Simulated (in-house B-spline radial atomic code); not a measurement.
# Mc³⁰⁺: excited configurations

Aim: the energies of several excited configurations of Mc³⁰⁺ above a reference configuration, each from its own self-consistent run.

The numbers are computed with in-house B-spline radial atomic code version 1 (Dirac-Hartree-Fock, average of configuration, Fermi nucleus, basis-set limit), except any that are marked as measured or tabulated.

## Step 1: The atom as given

- element: moscovium (Z = 115)
- charge: +30
- electrons: 85
- configuration: [Xe] 4f14 5d10 5f5 6s2
- Hamiltonian: Dirac-Coulomb
- nucleus: Fermi, rms radius 6.104 fm

Outer shells as boxes (Hund's rule):

[Xe] 4f14 5d10 5f5 6s2
```
[Xe] core
4f [↑↓][↑↓][↑↓][↑↓][↑↓][↑↓][↑↓]
5d [↑↓][↑↓][↑↓][↑↓][↑↓]
5f [↑ ][↑ ][↑ ][↑ ][↑ ][  ][  ]
6s [↑↓]
```

The boxes draw the filling by Hund's rule, which heavy ions in jj coupling don't follow; these runs average over all states of the configuration.

The configuration is taken from the isoelectronic series, and need not be the lowest at this charge.

Input settings:

```ini
Z = 115
electrons = 85.0
configuration = [Xe] 4f14 5d10 5f5 6s2
hamiltonian = dirac
method = hf
spin_polarised = False
nucleus = fermi
rms_radius = 6.103572572549927
mass_number = 290
atomic_mass = 290.196235
speed_of_light = 137.035999084
```

The reference is known from an earlier run: -50574.315220 hartree in all. Up to eight levels, counted from the top:

```
orbital  occupation  energy (eV)  <r> (bohr)
  5s1/2           2     -1725.02      0.4243
  5p1/2           2     -1600.90      0.4292
  5p3/2           4     -1322.90      0.5029
  5d3/2           4     -1134.81      0.5182
  5d5/2           6     -1093.35      0.5380
  5f5/2     2.14286      -872.78      0.5652
  6s1/2           2      -864.41      0.7531
  5f7/2     2.85714      -862.58      0.5742
```

## Step 2: Run with [Xe] 4f14 5d10 5f4 6s2 7s1

The settings differ from step 1 so:

```diff
@@ -2,3 +2,3 @@
 electrons = 85.0
-configuration = [Xe] 4f14 5d10 5f5 6s2
+configuration = [Xe] 4f14 5d10 5f4 6s2 7s1
 hamiltonian = dirac
```

Main fields of the result record, rounded:

```text
{
  "status": "converged",
  "iterations": 9,
  "energy [hartree]": {"total": -50562.3216921, "kinetic": 74632.202151, "nuclear": -139594.512292, "coulomb": 15072.6106663, "exact_exchange": -672.622217143},
  "breit [hartree]": {"gaunt": 98.52919, "retardation": -9.847778, "frequency_dependence": -2.862675},
  "qed [hartree]": {"uehling": -38.04205, "wichmann_kroll": 2.433812},
  "recoil [hartree]": 0.04433613,
  "orbitals [hartree, bohr; first row names the columns]": [
    ["name", "occ", "eps", "<r>"],
    ["1s1/2", 2.0, -7639.3878, 0.0093173],
    ["2s1/2", 2.0, -1607.3227, 0.038163],
    ["2p1/2", 2.0, -1568.44, 0.029336],
    ["2p3/2", 4.0, -1103.4229, 0.043265],
    ["3s1/2", 2.0, -460.83318, 0.10162],
    ["3p1/2", 2.0, -441.5187, 0.093659],
    ["3p3/2", 4.0, -327.70513, 0.11835],
    ["3d3/2", 4.0, -297.38673, 0.10083],
    ["3d5/2", 6.0, -278.74404, 0.10743],
    ["4s1/2", 2.0, -157.4716, 0.21775],
    ["4p1/2", 2.0, -147.84603, 0.21298],
    ["4p3/2", 4.0, -114.61192, 0.25639],
    ["4d3/2", 4.0, -99.644396, 0.24727],
    ["4d5/2", 6.0, -94.396656, 0.25858],
    ["5s1/2", 2.0, -64.058145, 0.42351],
    ["5p1/2", 2.0, -59.478188, 0.42835],
    ["5p3/2", 4.0, -49.202742, 0.50143],
    ["4f5/2", 6.0, -74.865634, 0.23753],
    ["4f7/2", 8.0, -73.318264, 0.24275],
    ["5d3/2", 4.0, -42.256737, 0.51613],
    ["5d5/2", 6.0, -40.718435, 0.53568],
    ["5f5/2", 1.7143, -32.624893, 0.56125],
    ["5f7/2", 2.2857, -32.243859, 0.57006],
    ["6s1/2", 2.0, -32.179218, 0.74823],
    ["7s1/2", 1.0, -19.81642, 1.195]
  ],
  "sum_r [bohr^k]": {"-1": 1215.047, "1": 23.97791, "2": 11.79173},
  "energy_minus_base [hartree]": 11.9935274
}
```

It took 1.3 s on 1 thread, shared host.

energy_minus_base is the energy less that of the reference run.

Radial density 4πr²n(r) and radial functions P(r) = rR(r):

```
r (bohr)      4πr²n    5f7/2    7s1/2
 0.00120      104.0   0.0000   0.1489
 0.00184      145.5   0.0000   0.1677
 0.00283      187.5   0.0000   0.1740
 0.00435      214.3   0.0000   0.1539
 0.00668      210.4   0.0002   0.0906
  0.0103      184.0   0.0008  -0.0273
  0.0158      184.0   0.0037  -0.1707
  0.0242      226.0   0.0155  -0.2416
  0.0372      220.8   0.0599  -0.0925
  0.0572      199.2   0.1957   0.2419
  0.0878      238.9   0.4991   0.2653
   0.135      168.7   0.8771  -0.2961
   0.207      186.8   0.7620  -0.2602
   0.318      95.94  -0.3619   0.5789
   0.489      66.31  -1.4808  -0.2397
   0.751      21.76  -1.0968  -0.5139
    1.15      2.368  -0.2335   1.1484
    1.77     0.2648  -0.0084   0.5126
    2.72  0.0002816   0.0000   0.0168
    4.18  3.303e-10   0.0000   0.0000
```

On the record's full grid the radial density has clear maxima near r = 0.0054, 0.030, 0.088, 0.21 bohr.

X-ray form factor of the spherical density:

```
sinθ/λ (1/Å)  f (electrons)
           0         85.000
         0.1         84.143
         0.2         81.704
         0.3         78.028
         0.4         73.551
         0.6         63.716
         0.8         54.360
           1         46.511
         1.4         35.759
         1.8         28.784
         2.5         20.122
           4         12.461
           6          7.941
```

## Step 3: Configuration [Xe] 4f14 5d10 5f4 6s2 6p1

The settings differ from step 2 so:

```diff
@@ -2,3 +2,3 @@
 electrons = 85.0
-configuration = [Xe] 4f14 5d10 5f4 6s2 7s1
+configuration = [Xe] 4f14 5d10 5f4 6s2 6p1
 hamiltonian = dirac
```

Main fields:

```text
{
  "status": "converged",
  "iterations": 9,
  "energy [hartree]": {"total": -50570.1154792, "kinetic": 74638.2444349, "nuclear": -139634.602149, "coulomb": 15099.3275406, "exact_exchange": -673.085306069},
  "breit [hartree]": {"gaunt": 98.55178, "retardation": -9.851242, "frequency_dependence": -2.865465},
  "qed [hartree]": {"uehling": -38.0332, "wichmann_kroll": 2.433366},
  "recoil [hartree]": 0.04431009,
  "orbitals [hartree, bohr; first row names the columns]": [
    ["name", "occ", "eps", "<r>"],
    ["1s1/2", 2.0, -7638.9934, 0.0093173],
    ["2s1/2", 2.0, -1606.9517, 0.038163],
    ["2p1/2", 2.0, -1568.0715, 0.029336],
    ["2p3/2", 4.0, -1103.0621, 0.043265],
    ["3s1/2", 2.0, -460.48729, 0.10162],
    ["3p1/2", 2.0, -441.1784, 0.09366],
    ["3p3/2", 4.0, -327.3689, 0.11835],
    ["3d3/2", 4.0, -297.04477, 0.10083],
    ["3d5/2", 6.0, -278.40353, 0.10743],
    ["4s1/2", 2.0, -157.14613, 0.21777],
    ["4p1/2", 2.0, -147.52779, 0.21299],
    ["4p3/2", 4.0, -114.29868, 0.2564],
    ["4d3/2", 4.0, -99.326722, 0.24731],
    ["4d5/2", 6.0, -94.0802, 0.25862],
    ["5s1/2", 2.0, -63.767673, 0.42369],
    ["5p1/2", 2.0, -59.198998, 0.42845],
    ["5p3/2", 4.0, -48.933734, 0.5018],
    ["4f5/2", 6.0, -74.546084, 0.23758],
    ["4f7/2", 8.0, -72.999184, 0.24281],
    ["5d3/2", 4.0, -41.987884, 0.51688],
    ["5d5/2", 6.0, -40.450469, 0.53644],
    ["5f5/2", 1.7143, -32.363802, 0.56257],
    ["5f7/2", 2.2857, -31.98233, 0.57141],
    ["6s1/2", 2.0, -32.028782, 0.75108],
    ["6p1/2", 0.33333, -30.131353, 0.77055],
    ["6p3/2", 0.66667, -26.364999, 0.87819]
  ],
  "sum_r [bohr^k]": {"-1": 1215.395, "1": 23.64715, "2": 11.03197},
  "energy_minus_base [hartree]": 4.19974036
}
```

Wall time 1.4 s (1 thread, shared host).

## Step 4: Run with [Xe] 4f13 5d10 5f5 6s2 10g1

The settings differ from step 3 so:

```diff
@@ -2,3 +2,3 @@
 electrons = 85.0
-configuration = [Xe] 4f14 5d10 5f4 6s2 6p1
+configuration = [Xe] 4f13 5d10 5f5 6s2 10g1
 hamiltonian = dirac
```

Main fields:

```text
{
  "status": "converged",
  "iterations": 9,
  "energy [hartree]": {"total": -50506.7850288, "kinetic": 74576.0853282, "nuclear": -139345.333591, "coulomb": 14930.0471173, "exact_exchange": -667.583883507},
  "breit [hartree]": {"gaunt": 98.48106, "retardation": -9.844542, "frequency_dependence": -2.865088},
  "qed [hartree]": {"uehling": -38.03671, "wichmann_kroll": 2.43354},
  "recoil [hartree]": 0.0443241,
  "orbitals [hartree, bohr; first row names the columns]": [
    ["name", "occ", "eps", "<r>"],
    ["1s1/2", 2.0, -7641.5274, 0.0093173],
    ["2s1/2", 2.0, -1609.5014, 0.038163],
    ["2p1/2", 2.0, -1570.6106, 0.029337],
    ["2p3/2", 4.0, -1105.6153, 0.043266],
    ["3s1/2", 2.0, -463.04497, 0.10161],
    ["3p1/2", 2.0, -443.73387, 0.093648],
    ["3p3/2", 4.0, -329.88589, 0.11831],
    ["3d3/2", 4.0, -299.57953, 0.1008],
    ["3d5/2", 6.0, -280.93196, 0.10738],
    ["4s1/2", 2.0, -159.29621, 0.21735],
    ["4p1/2", 2.0, -149.6826, 0.21255],
    ["4p3/2", 4.0, -116.25713, 0.25563],
    ["4d3/2", 4.0, -101.30209, 0.24638],
    ["4d5/2", 6.0, -96.009824, 0.25758],
    ["5s1/2", 2.0, -65.163002, 0.42155],
    ["5p1/2", 2.0, -60.587211, 0.42605],
    ["5p3/2", 4.0, -50.163254, 0.49845],
    ["4f5/2", 5.5714, -76.671366, 0.23606],
    ["4f7/2", 7.4286, -75.105907, 0.2412],
    ["5d3/2", 4.0, -43.215296, 0.51234],
    ["5d5/2", 6.0, -41.647522, 0.53172],
    ["5f5/2", 2.1429, -33.493592, 0.55548],
    ["5f7/2", 2.8571, -33.101032, 0.56425],
    ["6s1/2", 2.0, -32.842664, 0.74428],
    ["10g7/2", 0.44444, -5.2906238, 4.0673],
    ["10g9/2", 0.55556, -5.2843394, 4.0726]
  ],
  "sum_r [bohr^k]": {"-1": 1212.88, "1": 27.0481, "2": 29.06214},
  "energy_minus_base [hartree]": 67.5301907
}
```

It took 4.3 s on 1 thread, shared host.

## Step 5: [Xe] 4f14 5d9 5f5 6s2 9p1

The settings differ from step 4 so:

```diff
@@ -2,3 +2,3 @@
 electrons = 85.0
-configuration = [Xe] 4f13 5d10 5f5 6s2 10g1
+configuration = [Xe] 4f14 5d9 5f5 6s2 9p1
 hamiltonian = dirac
```

Main fields:

```text
{
  "status": "converged",
  "iterations": 9,
  "energy [hartree]": {"total": -50542.7178485, "kinetic": 74604.9412887, "nuclear": -139501.978013, "coulomb": 15024.9733242, "exact_exchange": -670.654448319},
  "breit [hartree]": {"gaunt": 98.47868, "retardation": -9.840485, "frequency_dependence": -2.863211},
  "qed [hartree]": {"uehling": -38.0331, "wichmann_kroll": 2.433318},
  "recoil [hartree]": 0.0443136,
  "orbitals [hartree, bohr; first row names the columns]": [
    ["name", "occ", "eps", "<r>"],
    ["1s1/2", 2.0, -7640.1359, 0.0093173],
    ["2s1/2", 2.0, -1608.0146, 0.038162],
    ["2p1/2", 2.0, -1569.1536, 0.029335],
    ["2p3/2", 4.0, -1104.1053, 0.043263],
    ["3s1/2", 2.0, -461.41264, 0.10161],
    ["3p1/2", 2.0, -442.11388, 0.093652],
    ["3p3/2", 4.0, -328.28013, 0.11834],
    ["3d3/2", 4.0, -297.97635, 0.10083],
    ["3d5/2", 6.0, -279.32667, 0.10742],
    ["4s1/2", 2.0, -158.00675, 0.21775],
    ["4p1/2", 2.0, -148.3863, 0.21298],
    ["4p3/2", 4.0, -115.14969, 0.25635],
    ["4d3/2", 4.0, -100.1768, 0.24752],
    ["4d5/2", 6.0, -94.927306, 0.25887],
    ["5s1/2", 2.0, -64.518579, 0.42325],
    ["5p1/2", 2.0, -59.931405, 0.42793],
    ["5p3/2", 4.0, -49.628063, 0.50092],
    ["4f5/2", 6.0, -75.41159, 0.23745],
    ["4f7/2", 8.0, -73.863569, 0.24267],
    ["5d3/2", 3.6, -42.754394, 0.51519],
    ["5d5/2", 5.4, -41.213145, 0.53459],
    ["5f5/2", 2.1429, -33.052133, 0.56022],
    ["5f7/2", 2.8571, -32.668613, 0.56897],
    ["6s1/2", 2.0, -32.56271, 0.74718],
    ["9p1/2", 0.33333, -9.5640694, 2.4157],
    ["9p3/2", 0.66667, -8.9090854, 2.5945]
  ],
  "sum_r [bohr^k]": {"-1": 1214.242, "1": 25.33753, "2": 17.38999},
  "energy_minus_base [hartree]": 31.5973711
}
```

Wall time 2.5 s (1 thread, shared host).

## Step 6: Configuration [Xe] 4f13 5d10 5f6 6s2

The settings differ from step 5 so:

```diff
@@ -2,3 +2,3 @@
 electrons = 85.0
-configuration = [Xe] 4f14 5d9 5f5 6s2 9p1
+configuration = [Xe] 4f13 5d10 5f6 6s2
 hamiltonian = dirac
```

Main fields:

```text
{
  "status": "converged",
  "iterations": 9,
  "energy [hartree]": {"total": -50533.5862782, "kinetic": 74600.4581053, "nuclear": -139509.018883, "coulomb": 15044.5725058, "exact_exchange": -669.598005974},
  "breit [hartree]": {"gaunt": 98.48489, "retardation": -9.845622, "frequency_dependence": -2.864384},
  "qed [hartree]": {"uehling": -38.03449, "wichmann_kroll": 2.433403},
  "recoil [hartree]": 0.04432363,
  "orbitals [hartree, bohr; first row names the columns]": [
    ["name", "occ", "eps", "<r>"],
    ["1s1/2", 2.0, -7640.0865, 0.0093173],
    ["2s1/2", 2.0, -1608.0334, 0.038163],
    ["2p1/2", 2.0, -1569.1502, 0.029337],
    ["2p3/2", 4.0, -1104.1432, 0.043265],
    ["3s1/2", 2.0, -461.56301, 0.10161],
    ["3p1/2", 2.0, -442.25271, 0.093651],
    ["3p3/2", 4.0, -328.41473, 0.11832],
    ["3d3/2", 4.0, -298.10398, 0.1008],
    ["3d5/2", 6.0, -279.45755, 0.10739],
    ["4s1/2", 2.0, -157.88958, 0.21742],
    ["4p1/2", 2.0, -148.27425, 0.21261],
    ["4p3/2", 4.0, -114.87841, 0.25576],
    ["4d3/2", 4.0, -99.918193, 0.24654],
    ["4d5/2", 6.0, -94.633073, 0.25777],
    ["5s1/2", 2.0, -63.910515, 0.4224],
    ["5p1/2", 2.0, -59.345276, 0.42705],
    ["5p3/2", 4.0, -48.993307, 0.50022],
    ["4f5/2", 5.5714, -75.283111, 0.23626],
    ["4f7/2", 7.4286, -73.720928, 0.24141],
    ["5d3/2", 4.0, -42.078452, 0.51474],
    ["5d5/2", 6.0, -40.5285, 0.53442],
    ["5f5/2", 2.5714, -32.363592, 0.56012],
    ["5f7/2", 3.4286, -31.978566, 0.56913],
    ["6s1/2", 2.0, -31.913895, 0.74999]
  ],
  "sum_r [bohr^k]": {"-1": 1214.303, "1": 23.62043, "2": 10.8313},
  "energy_minus_base [hartree]": 40.7289413
}
```

Run time: 1.2 s. Hardware: 1 thread, shared host.

## Step 7: Energies above the reference

| net move | configuration | energy above the reference (eV) | largest <r> (bohr) |
| --- | --- | --- | --- |
| 5f → 6p | [Xe] 4f14 5d10 5f4 6s2 6p1 | 114.28 | 0.878 |
| 5f → 7s | [Xe] 4f14 5d10 5f4 6s2 7s1 | 326.36 | 1.20 |
| 5d → 9p | [Xe] 4f14 5d9 5f5 6s2 9p1 | 859.81 | 2.59 |
| 4f → 5f | [Xe] 4f13 5d10 5f6 6s2 | 1108.29 | 0.750 |
| 4f → 10g | [Xe] 4f13 5d10 5f5 6s2 10g1 | 1837.59 | 4.07 |

Quantum defects of the promoted electron, δ = n − ζ/√(−2ε) with ζ = 31 and ε its orbital energy in hartree:

| promotion | δ |
| --- | --- |
| 5f → 7s | 2.076 |
| 5d → 9p | 1.744 |
| 4f → 10g | 0.467 |

The lowest of them is 5f → 6p at 114.28 eV and the highest 4f → 10g at 1837.59 eV. Koopmans' estimate of the ionisation threshold is 862.58 eV; 2 configurations exceed it by over 2 % and could autoionise. Two partly filled shells share a symmetry and can mix in the average, which may lower the energy, for: 4f → 5f; 4f → 10g. These are averages over configurations, without correlation, not spectroscopic levels.
